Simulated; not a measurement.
# Ba2Hg: from a guess to a relaxed structure

The task: take a trial cell of Ba2Hg to zero force and stress, then test the end with a random kick.

Method: DFT PBE, scalar-relativistic, plane waves, PAW.

### 1 Starting point

It takes space group P-3m1 (No. 164, trigonal). Conventional cell: a = 4.332 Å, b = 4.332 Å, c = 9.553 Å, α = 90.00°, β = 90.00°, γ = 120.00°. Around Ba (site symmetry 3m) lie 3 Hg at 3.83 Å and 6 Ba at 4.33 Å. Hg (site symmetry -3m) is surrounded by 6 Ba at 3.83 Å and 6 Hg at 4.33 Å.

As a file:

```cif
data_structure
_symmetry_space_group_name_H-M 'P-3m1'
_symmetry_Int_Tables_number 164
_cell_length_a 4.3320
_cell_length_b 4.3320
_cell_length_c 9.5531
_cell_angle_alpha 90.000
_cell_angle_beta 90.000
_cell_angle_gamma 120.000
_cell_volume 155.26
loop_
_atom_site_label
_atom_site_type_symbol
_atom_site_symmetry_multiplicity
_atom_site_Wyckoff_symbol
_atom_site_fract_x
_atom_site_fract_y
_atom_site_fract_z
_atom_site_occupancy
Ba1 Ba 2 d 0.33333 0.66667 0.30389 1
Hg1 Hg 1 a 0.00000 0.00000 0.00000 1
```

The cell is invented: close-packed layers stacked ABC|A (P-3m1, No. 164). Its size is a rough estimate.

### 2 The guess as it stands, on a coarse mesh

Contents of input.yaml:

```yaml
crystal:
  lattice:
    - [4.33202833, 0.0, 0.0]
    - [-2.16601416, 3.75164658, 0.0]
    - [0.0, 0.0, 9.55306087]
  atoms:
    - { symbol: Ba, position: [0.33333333, 0.66666667, 0.30388647] }
    - { symbol: Ba, position: [0.66666667, 0.33333333, 0.69611353] }
    - { symbol: Hg, position: [0.0, 0.0, 0.0] }
basis:
  ecutwfc: 420
kpoints:
  mp_grid: { grid: [6, 6, 2] }
hamiltonian:
  xc: pbe
scf:
  occupations: { method: gaussian, width: 0.1 }
  lower_state_search: "off"
output:
  forces: true
  stress: true
  eigenvalues: true
```

Run with:

```
dft run input.yaml --threads 1 --pin off --max-ram 2048MiB --backend cpu --events-out ev --progress --plain --runs-dir out
```

Output (excerpt; [...] marks lines left out):

```text
Warning: RAYON_NUM_THREADS=1 ignored (pool sized by the plan → 1); use --threads N
[...]
Pseudopotentials: kind: paw
Pseudopotential: Ba, paw, valence charge 10, recommended cutoff 420 eV (normal), Ba.paw
Pseudopotential: Hg, paw, valence charge 20, recommended cutoff 420 eV (normal), Hg.paw
Functional definition: PBE
[...]
Crystal: 3 atoms, lattice volume = 155.259 Å³
Basis set: ecut = 420 eV, 3049 PW (Γ), exchange–correlation on 60×60×128 points (8 copies of the dense FFT grid, shifted against one another)
Bands: 24, of which v1, the nominal top of the filled ones, is band 20 counted from 1 (19 counted from 0)
Symmetry: 12 space group operations
Space group: P-3m1 (ITA 164), of the structure as read, at distance tolerance 5.4e-5 Å
[...]
SCF iter   7: F=-25712.992532 eV  HF=-25712.992532 eV  |F-HF|=1.67e-9  |Δ(HF+E_count)|=   2.81e-8  Δρ=1.51e-6  dr2=9.24e-9  ethr=2.50e-10  ⟨swp⟩=6.8  Hψ=1677  notcnv=0
[...]
SCF converged after 7 iterations
Free energy (F): -25712.992532 eV
[...]
E sigma→0 (E₀):  -25712.975131 eV
Entropy (-TS):   -0.034801 eV (-11.600 meV/atom)
Fermi energy:    6.862050 eV
[...]
--- Forces (eV/Å), atoms counted from 1 ---
  atom   1  Ba    -0.00000000    -0.00000000    -0.40762642
  atom   2  Ba     0.00000000     0.00000000     0.40762642
  atom   3  Hg     0.00000000     0.00000000     0.00000000
[...]
--- Stress (GPa, compression-positive) ---
       -0.091949       0.000000      -0.000000
        0.000000      -0.091949      -0.000000
       -0.000000      -0.000000      -2.261017
  P = ⅓ Tr σ = -0.8150 GPa (-8.150 kbar)
--- Band table (eV; the first three rows and the last of 14) ---
[... band rows left out ...]
[...]
```

Run time: 1.8 s. Hardware: 1 thread of Intel Xeon 6975P-C (Granite Rapids), shared host; peak memory 0.43 GiB.

The probe gives pressure -0.8 GPa, largest force 0.41 eV/Å, gap on this mesh none (metal). A guess like this is first relaxed loosely on the coarse mesh.

### 3 Coarse relaxation

Edit input.yaml of step 2 so:

```diff
@@ -22 +22,6 @@
   eigenvalues: true
+relax:
+  adjacent_minimum: "off"
+  f_tol: 0.04
+  max_steps: 70
+  cell: { stress_tol: 0.4 }
```

Run with:

```
dft run input.yaml --threads 1 --pin off --max-ram 2048MiB --backend cpu --events-out ev --progress --plain --runs-dir out
```

Output:

```text
Warning: RAYON_NUM_THREADS=1 ignored (pool sized by the plan → 1); use --threads N
Engine: dft, x86_64-unknown-linux-gnu
Pseudopotentials: kind: paw
Pseudopotential: Ba, paw, valence charge 10, recommended cutoff 420 eV (normal), Ba.paw
Pseudopotential: Hg, paw, valence charge 20, recommended cutoff 420 eV (normal), Hg.paw
Functional definition: PBE
  parameter kappa = 0.804
  parameter beta = 0.06672455060314922
  exchange = pbe_x(kappa = kappa, mu = beta*pi^2/3)
  correlation = pbe_c(beta = beta)
Crystal: 3 atoms, lattice volume = 155.259 Å³
Basis set: ecut = 420 eV, 3049 PW (Γ), exchange–correlation on 60×60×128 points (8 copies of the dense FFT grid, shifted against one another)
Bands: 24, of which v1, the nominal top of the filled ones, is band 20 counted from 1 (19 counted from 0)
Symmetry: 12 space group operations
Space group: P-3m1 (ITA 164), of the structure as read, at distance tolerance 5.4e-5 Å
k-points: 14 of 72
Non-local potential: Ba, projectors of the file, l = 0: 3, l = 1: 2, l = 2: 2, l = 3: 2
Non-local potential: Hg, projectors of the file, l = 0: 3, l = 1: 2, l = 2: 2, l = 3: 1
PAW form: soft (Blöchl's): semilocal exchange-correlation on the pseudo side does not see the compensation charge
PAW one-centre angular grid: Ba, 194 points (default); XC on 64 Gauss nodes
PAW one-centre angular grid: Hg, 590 points (default); XC on 64 Gauss nodes
Initial density: superposition of atomic densities (neutral atoms: chi_scale 0, normalization atom), corrected by the library's trained network
Initial wavefunctions: pseudopotential atomic-orbital guess
Functional: x = pbe(κ = 0.804, μ = 0.2195149727645171), c = pbe(β = 0.06672455060314922)
SCF iter   1: F=—  HF=-25712.993758 eV  |F-HF|=—  |Δ(HF+E_count)|=         —  Δρ=1.42e-3  dr2=1.66e-2  ethr=1.77e-3  ⟨swp⟩=6.9  Hψ=1654  notcnv=0
preconditioner: auto → Kerker (q_TF=auto, 2.176 Å⁻¹)  [metal: Δε(μ)=0.031 eV  Ē_g=9.654 eV  σ=0.100 eV  W_gap=0.17  n_scr=36 (ndim 8)  ℏωp=15.8 eV  f_vac=0.000  D(μ)=6.96/eV (n_scr^D=50)]
SCF iter   2: F=—  HF=-25712.992926 eV  |F-HF|=—  |Δ(HF+E_count)|=   8.33e-4  Δρ=8.50e-4  dr2=7.65e-3  ethr=4.16e-5  ⟨swp⟩=1.9  Hψ=547  notcnv=0
SCF iter   3: F=—  HF=-25712.992515 eV  |F-HF|=—  |Δ(HF+E_count)|=   4.11e-4  Δρ=1.98e-4  dr2=1.17e-4  ethr=1.91e-5  ⟨swp⟩=1.9  Hψ=389  notcnv=0
SCF iter   4: F=—  HF=-25712.992520 eV  |F-HF|=—  |Δ(HF+E_count)|=   4.81e-6  Δρ=9.78e-5  dr2=3.51e-5  ethr=2.93e-7  ⟨swp⟩=2.3  Hψ=594  notcnv=0
SCF iter   5: F=—  HF=-25712.992532 eV  |F-HF|=—  |Δ(HF+E_count)|=   1.21e-5  Δρ=2.90e-5  dr2=3.84e-6  ethr=8.76e-8  ⟨swp⟩=2.4  Hψ=590  notcnv=0
SCF iter   6: F=—  HF=-25712.992532 eV  |F-HF|=—  |Δ(HF+E_count)|=   4.25e-7  Δρ=6.70e-6  dr2=1.37e-7  ethr=9.60e-9  ⟨swp⟩=2.5  Hψ=607  notcnv=0
SCF iter   7: F=-25712.992532 eV  HF=-25712.992532 eV  |F-HF|=1.66e-9  |Δ(HF+E_count)|=   2.82e-8  Δρ=1.51e-6  dr2=9.20e-9  ethr=2.50e-10  ⟨swp⟩=6.8  Hψ=1677  notcnv=0
SCF 1 converged in 7 iterations: F = -25712.992532 eV  dr2 = 9.20e-9
relax step   1: F+E_penalty+E_count = -25712.99253183 eV  Δ(F+E_penalty+E_count) = +0.000e0 eV  max|allowed force component| = 4.076e-1 eV/Å  Δτ_max = 0.0000 Å  P = -0.815 GPa  Ω = 155.259 Å³  (7 SCF iters, dr2 threshold 1.00e-7 eV, accepted)
Crystal: 3 atoms, lattice volume = 152.633 Å³
Basis set: ecut = 420 eV, 3025 PW (Γ), exchange–correlation on 60×60×128 points (8 copies of the dense FFT grid, shifted against one another)
Initial density: handed on by an earlier stage of this run
Initial wavefunctions: those handed on with the density
iter 1 solved again at ethr=1.93e-3 eV; its pass at ethr=3.10e-3 eV (dr2=7.74e-1 eV) is discarded
SCF iter   1: F=—  HF=-25713.188512 eV  |F-HF|=—  |Δ(HF+E_count)|=         —  Δρ=5.90e-3  dr2=7.76e-1  ethr=1.93e-3  ⟨swp⟩=1.6  Hψ=2107  notcnv=0
preconditioner: auto → Kerker (q_TF=auto, 2.183 Å⁻¹)  [metal: Δε(μ)=0.041 eV  Ē_g=9.794 eV  σ=0.100 eV  W_gap=0.22  n_scr=36 (ndim 8)  ℏωp=15.9 eV  f_vac=0.000  D(μ)=6.47/eV (n_scr^D=50)]
SCF iter   2: F=—  HF=-25713.138187 eV  |F-HF|=—  |Δ(HF+E_count)|=   5.03e-2  Δρ=3.24e-3  dr2=2.49e-1  ethr=1.93e-3  ⟨swp⟩=1.4  Hψ=345  notcnv=0
SCF iter   3: F=—  HF=-25713.115163 eV  |F-HF|=—  |Δ(HF+E_count)|=   2.30e-2  Δρ=4.94e-4  dr2=6.40e-4  ethr=6.21e-4  ⟨swp⟩=2.2  Hψ=555  notcnv=0
SCF iter   4: F=—  HF=-25713.114951 eV  |F-HF|=—  |Δ(HF+E_count)|=   2.12e-4  Δρ=2.06e-4  dr2=1.40e-4  ethr=1.60e-6  ⟨swp⟩=3.1  Hψ=709  notcnv=0
SCF iter   5: F=—  HF=-25713.114955 eV  |F-HF|=—  |Δ(HF+E_count)|=   4.04e-6  Δρ=6.14e-5  dr2=2.82e-5  ethr=3.49e-7  ⟨swp⟩=2.5  Hψ=615  notcnv=0
SCF iter   6: F=—  HF=-25713.114955 eV  |F-HF|=—  |Δ(HF+E_count)|=   2.68e-7  Δρ=3.10e-5  dr2=2.59e-6  ethr=7.05e-8  ⟨swp⟩=2.1  Hψ=601  notcnv=0
SCF iter   7: F=—  HF=-25713.114955 eV  |F-HF|=—  |Δ(HF+E_count)|=   4.01e-7  Δρ=8.61e-6  dr2=3.41e-7  ethr=7.50e-10  ⟨swp⟩=8.2  Hψ=1995  notcnv=0
SCF iter   8: F=-25713.114955 eV  HF=-25713.114955 eV  |F-HF|=1.96e-10  |Δ(HF+E_count)|=   2.69e-8  Δρ=2.13e-6  dr2=1.68e-8  ethr=7.50e-10  ⟨swp⟩=4.1  Hψ=1244  notcnv=0
SCF 2 converged in 8 iterations: F = -25713.114955 eV  dr2 = 1.68e-8
relax step   2: F+E_penalty+E_count = -25713.11495454 eV  Δ(F+E_penalty+E_count) = -1.224e-1 eV  max|allowed force component| = 2.831e-1 eV/Å  Δτ_max = 0.1003 Å  P = -0.653 GPa  Ω = 152.633 Å³  energy of the carried Pulay correction = +1.460e-4 eV  (8 SCF iters, dr2 threshold 3.00e-7 eV, accepted)
Crystal: 3 atoms, lattice volume = 146.732 Å³
Basis set: ecut = 420 eV, 2939 PW (Γ), exchange–correlation on 60×60×128 points (8 copies of the dense FFT grid, shifted against one another)
iter 1 solved again at ethr=2.37e-3 eV; its pass at ethr=3.10e-3 eV (dr2=9.48e-1 eV) is discarded
SCF iter   1: F=—  HF=-25713.349511 eV  |F-HF|=—  |Δ(HF+E_count)|=         —  Δρ=7.78e-3  dr2=9.53e-1  ethr=2.37e-3  ⟨swp⟩=1.1  Hψ=2399  notcnv=0
preconditioner: auto → Resta (q_TF=auto, 2.197 Å⁻¹)  ε∞=3.7  [insulator: Δε(μ)=0.104 eV  Ē_g=9.873 eV  σ=0.100 eV  W_gap=0.53  n_scr=36 (ndim 8)  ℏωp=16.2 eV  f_vac=0.000  D(μ)=5.71/eV (n_scr^D=36)  ε∞_Penn≈3.7]
SCF iter   2: F=—  HF=-25713.243529 eV  |F-HF|=—  |Δ(HF+E_count)|=   1.06e-1  Δρ=3.33e-3  dr2=1.51e-1  ethr=2.37e-3  ⟨swp⟩=3.4  Hψ=677  notcnv=0
preconditioner: auto → Kerker (q_TF=auto, 2.197 Å⁻¹)  [metal: Δε(μ)=0.017 eV  Ē_g=9.702 eV  σ=0.100 eV  W_gap=0.10  n_scr=36 (ndim 8)  ℏωp=16.2 eV  f_vac=0.000  D(μ)=10.14/eV (n_scr^D=110)]
SCF iter   3: F=—  HF=-25713.227451 eV  |F-HF|=—  |Δ(HF+E_count)|=   1.61e-2  Δρ=1.75e-3  dr2=8.66e-3  ethr=3.78e-4  ⟨swp⟩=2.4  Hψ=583  notcnv=0
SCF iter   4: F=—  HF=-25713.225355 eV  |F-HF|=—  |Δ(HF+E_count)|=   2.10e-3  Δρ=4.78e-4  dr2=1.67e-3  ethr=2.17e-5  ⟨swp⟩=2.0  Hψ=633  notcnv=0
SCF iter   5: F=—  HF=-25713.225218 eV  |F-HF|=—  |Δ(HF+E_count)|=   1.38e-4  Δρ=1.85e-4  dr2=1.15e-4  ethr=4.17e-6  ⟨swp⟩=2.0  Hψ=513  notcnv=0
SCF iter   6: F=—  HF=-25713.225225 eV  |F-HF|=—  |Δ(HF+E_count)|=   7.32e-6  Δρ=5.53e-5  dr2=1.26e-5  ethr=2.87e-7  ⟨swp⟩=2.1  Hψ=606  notcnv=0
SCF iter   7: F=—  HF=-25713.225225 eV  |F-HF|=—  |Δ(HF+E_count)|=   4.42e-7  Δρ=1.76e-5  dr2=8.57e-7  ethr=3.16e-8  ⟨swp⟩=2.1  Hψ=606  notcnv=0
SCF iter   8: F=-25713.225225 eV  HF=-25713.225225 eV  |F-HF|=1.03e-7  |Δ(HF+E_count)|=   1.26e-7  Δρ=5.54e-6  dr2=1.73e-7  ethr=7.50e-10  ⟨swp⟩=9.4  Hψ=2134  notcnv=0
SCF 3 converged in 8 iterations: F = -25713.225225 eV  dr2 = 1.73e-7
relax step   3: F+E_penalty+E_count = -25713.22522509 eV  Δ(F+E_penalty+E_count) = -1.103e-1 eV  max|allowed force component| = 5.751e-2 eV/Å  Δτ_max = 0.1459 Å  P = +0.171 GPa  Ω = 146.732 Å³  energy of the carried Pulay correction = +4.835e-4 eV  (8 SCF iters, dr2 threshold 3.00e-7 eV, accepted)
[... 13 lines left out ...]
relax step   4: F+E_penalty+E_count = -25713.24963478 eV  Δ(F+E_penalty+E_count) = -2.441e-2 eV  max|allowed force component| = 2.553e-2 eV/Å  Δτ_max = 0.0448 Å  P = +0.792 GPa  Ω = 144.984 Å³  energy of the carried Pulay correction = +5.860e-4 eV  (8 SCF iters, dr2 threshold 3.00e-7 eV, accepted)
[... 13 lines left out ...]
relax step   5: F+E_penalty+E_count = -25713.29665745 eV  Δ(F+E_penalty+E_count) = -4.702e-2 eV  max|allowed force component| = 3.334e-2 eV/Å  Δτ_max = 0.0934 Å  P = +0.585 GPa  Ω = 151.954 Å³  energy of the carried Pulay correction = +1.842e-4 eV  (8 SCF iters, dr2 threshold 3.00e-7 eV, accepted)
[... 13 lines left out ...]
relax step   6: F+E_penalty+E_count = -25713.31104652 eV  Δ(F+E_penalty+E_count) = -1.439e-2 eV  max|allowed force component| = 7.585e-2 eV/Å  Δτ_max = 0.0881 Å  P = +0.047 GPa  Ω = 161.070 Å³  energy of the carried Pulay correction = -3.146e-4 eV  (8 SCF iters, dr2 threshold 3.00e-7 eV, accepted)
[... 13 lines left out ...]
relax step   7: F+E_penalty+E_count = -25713.31679795 eV  Δ(F+E_penalty+E_count) = -5.751e-3 eV  max|allowed force component| = 6.462e-3 eV/Å  Δτ_max = 0.0578 Å  P = -0.035 GPa  Ω = 159.798 Å³  energy of the carried Pulay correction = -2.467e-4 eV  (8 SCF iters, dr2 threshold 3.00e-7 eV, accepted)
Basis set: ecut = 420 eV, 3105 PW (Γ), exchange–correlation on 64×64×120 points (8 copies of the dense FFT grid, shifted against one another)
Initial wavefunctions: pseudopotential atomic-orbital guess (no wavefunctions were taken with the density)
iter 1 solved again at ethr=1.72e-7 eV; its pass at ethr=3.10e-3 eV (dr2=6.87e-5 eV) is discarded
SCF iter   1: F=—  HF=-25713.315634 eV  |F-HF|=—  |Δ(HF+E_count)|=         —  Δρ=3.59e-4  dr2=1.02e-5  ethr=1.72e-7  ⟨swp⟩=4.1  Hψ=3033  notcnv=0
preconditioner: auto → Kerker (q_TF=auto, 2.166 Å⁻¹)  [metal: Δε(μ)=0.044 eV  Ē_g=9.843 eV  σ=0.100 eV  W_gap=0.24  n_scr=22 (ndim 8)  ℏωp=15.5 eV  f_vac=0.000  D(μ)=6.99/eV (n_scr^D=66)]
SCF iter   2: F=—  HF=-25713.317826 eV  |F-HF|=—  |Δ(HF+E_count)|=   2.19e-3  Δρ=1.81e-4  dr2=1.90e-6  ethr=2.54e-8  ⟨swp⟩=2.0  Hψ=608  notcnv=0
SCF iter   3: F=—  HF=-25713.318529 eV  |F-HF|=—  |Δ(HF+E_count)|=   7.03e-4  Δρ=3.18e-5  dr2=2.22e-7  ethr=4.75e-9  ⟨swp⟩=2.1  Hψ=521  notcnv=0
SCF iter   4: F=—  HF=-25713.318549 eV  |F-HF|=—  |Δ(HF+E_count)|=   2.03e-5  Δρ=2.86e-6  dr2=4.12e-8  ethr=5.56e-10  ⟨swp⟩=2.1  Hψ=544  notcnv=0
SCF iter   5: F=—  HF=-25713.318549 eV  |F-HF|=—  |Δ(HF+E_count)|=   4.29e-8  Δρ=9.13e-7  dr2=6.56e-9  ethr=1.03e-10  ⟨swp⟩=2.4  Hψ=532  notcnv=0
SCF iter   6: F=-25713.318549 eV  HF=-25713.318549 eV  |F-HF|=4.37e-11  |Δ(HF+E_count)|=   1.42e-9  Δρ=3.18e-7  dr2=1.96e-10  ethr=4.80e-12  ⟨swp⟩=5.9  Hψ=1501  notcnv=0
SCF 8 converged in 6 iterations: F = -25713.318549 eV  dr2 = 1.96e-10
relax step   8: F+E_penalty+E_count = -25713.31854937 eV  Δ(F+E_penalty+E_count) = -1.751e-3 eV  max|allowed force component| = 6.854e-3 eV/Å  Δτ_max = 0.0000 Å  P = -0.007 GPa  Ω = 159.798 Å³  stress off target by 2.17e-2 GPa  SCF on the basis re-selected at this cell (its energy is not comparable with the rows above)  (6 SCF iters)
basis re-selected at this cell: Δ(F+E_penalty+E_count) = -1.751e-3 eV, ΔP = +0.028 GPa vs the last step (what re-selecting the basis moved, of the pressure what is left beyond the Pulay correction that the steps carried, after the strain that the cell walked since its last selection, with what the two solves' SCF thresholds leave and, on support functions, any second-order correction that the steps lacked; it is no measure of the basis error at this ecutwfc). The dense FFT grid was sized anew with the basis: this SCF ran on 32×32×60 points, the steps before it on 30×30×64, so part of this shift can come from that change (see relax.cell in the input reference). This SCF's stress stands 2.17e-2 GPa from its target on what of the cell is left free (relax.cell.stress_tol is 4.00e-1 GPa) and its largest allowed force component is 6.85e-3 eV/Å (relax.f_tol is 4.00e-2 eV/Å): within both
SCF converged after 6 iterations
Free energy (F): -25713.318549 eV
Harris-Foulkes:  -25713.318549 eV  (|F-HF|=4.37e-11)
Internal energy: -25713.283569 eV  (E = F + TS)
E sigma→0 (E₀):  -25713.301059 eV
Entropy (-TS):   -0.034981 eV (-11.660 meV/atom)
Fermi energy:    6.778648 eV
--- Per-component energies (eV) ---
  E_band       = -715.449098
  E_kinetic    = 937.896551
  E_local      = -5405.054570  (includes V_loc(G=0)·N_el)
  E_nonlocal   = 184.427411
  E_hartree    = 2305.776847
  E_xc         = -554.570629
  E_vxc        = -530.783236  (∫ρ·V_xc dr)
  E_paw        = -20395.738459  (= ΣΔE_a)
  E_vpaw       = -513.490733  (= ΣTr[D̂ρ^β])
  E_aug_tail   = 0.000923  (compensation charges beyond the density's cutoff)
  E_ewald      = -2786.021643
  E_smearing   = -0.034981  (= −TS)
  E_closure    = 0.000000  (closes the sum)
  Σ components = -25713.318549   (vs F -25713.318549, Δ=0.00e0)
--- Forces (eV/Å), atoms counted from 1 ---
  atom   1  Ba     0.00000000    -0.00000000    -0.00685441
  atom   2  Ba    -0.00000000     0.00000000     0.00685441
  atom   3  Hg     0.00000000    -0.00000000     0.00000000
  max |Σ_I F_I| component: 4.63e-18 eV/Å
--- Stress (GPa, compression-positive) ---
       -0.021705      -0.000000      -0.000000
       -0.000000      -0.021705      -0.000000
       -0.000000      -0.000000       0.021484
  P = ⅓ Tr σ = -0.0073 GPa (-0.073 kbar)
--- Band table (eV; the first three rows and the last of 14) ---
  k-point 0: bands = ["-108.7415", "-57.1640", "-57.1603", "-57.1603", "-22.2005", "-22.1872", "-7.5308", "-7.3106", "-7.3106", "-7.2964", "-7.2716", "-7.2716", "-0.6235", "-0.6235", "-0.5989", "-0.5615", "-0.5615", "1.3751", "5.3019", "5.8073", "7.7677", "7.7677", "8.3845", "8.8387"]
  k-point 1: bands = ["-108.7415", "-57.1640", "-57.1603", "-57.1603", "-22.1958", "-22.1919", "-7.4229", "-7.4100", "-7.2935", "-7.2935", "-7.2889", "-7.2889", "-0.6220", "-0.6220", "-0.5991", "-0.5617", "-0.5617", "1.4957", "4.5243", "7.1474", "7.3581", "7.6633", "7.6633", "8.5556"]
  k-point 2: bands = ["-108.7415", "-57.1640", "-57.1603", "-57.1603", "-22.1968", "-22.1852", "-7.5063", "-7.3553", "-7.3307", "-7.3215", "-7.3049", "-7.2846", "-0.6162", "-0.6150", "-0.5905", "-0.5610", "-0.5440", "1.5685", "5.6580", "5.7435", "7.2874", "7.8760", "8.0292", "8.5633"]
  k-point 13: bands = ["-108.7415", "-57.1640", "-57.1603", "-57.1603", "-22.1809", "-22.1809", "-7.4583", "-7.4583", "-7.4392", "-7.4329", "-7.3456", "-7.3456", "-0.5881", "-0.5881", "-0.5341", "-0.5306", "-0.5306", "2.2692", "6.1915", "6.1915", "6.7050", "7.3137", "7.3137", "7.4702"]
--- Relaxed structure (7 steps of the walk, 7 accepted, 1 SCFs on fresh bases) ---
  F+E_penalty+E_count = -25713.31854937 eV   max|allowed force component| = 6.854e-3 eV/Å   (the final SCF, on the basis selected at the relaxed cell)
  cell:  # Å, volume = 159.7977 Å³
    - [4.768280314849077, -3.1774584360394017e-9, -3.989949199229906e-18]
    - [-2.3841401546727794, 4.129451886613292, -3.989949192487434e-18]
    - [-8.79870230008609e-18, -1.5239799383800607e-17, 8.115520749323663]
  atoms:
    - { symbol: Ba, position: [0.3333333333333333, 0.6666666666666666, 0.26049034063941773] }
    - { symbol: Ba, position: [0.6666666666666665, 0.33333333333333326, 0.7395096593605823] }
    - { symbol: Hg, position: [7.190375507534004e-34, 1.1407909656232147e-35, 4.842352971704121e-19] }
```

Wall time 16 s (1 thread of Intel Xeon 6975P-C (Granite Rapids), shared host); peak memory 0.45 GiB.

The steps of the relaxation:

```csv
step,energy from step 1 (eV/cell),largest force component (eV/Å),pressure (GPa),volume (Å³)
1,0.0000,0.4076,-0.81,155.26
2,-0.1224,0.2831,-0.65,152.63
3,-0.2327,0.0575,0.17,146.73
4,-0.2571,0.0255,0.79,144.98
5,-0.3041,0.0333,0.58,151.95
6,-0.3185,0.0758,0.05,161.07
7,-0.3243,0.0065,-0.04,159.80
8,-0.3260,0.0069,-0.01,159.80
```

Step 1 is the start. Step 8 repeats the geometry before it on a plane-wave basis chosen anew for that cell, so its energy need not be comparable with the rows above.

|  | before | after | change |
| --- | --- | --- | --- |
| a (Å) | 4.332 | 4.768 | +10.1 % |
| b (Å) | 4.332 | 4.768 | +10.1 % |
| c (Å) | 9.553 | 8.116 | -15.0 % |
| volume (Å³/atom) | 51.75 | 53.27 | +2.9 % |
| shortest distance (Å) | 3.832 | 3.471 | -9.4 % |
| space group (0.01 Å) | P-3m1 | P-3m1 | same |

Forces and stress were held to the start's 12 operations: a distortion of lower symmetry was not tested.

[end of part 1 of 3]
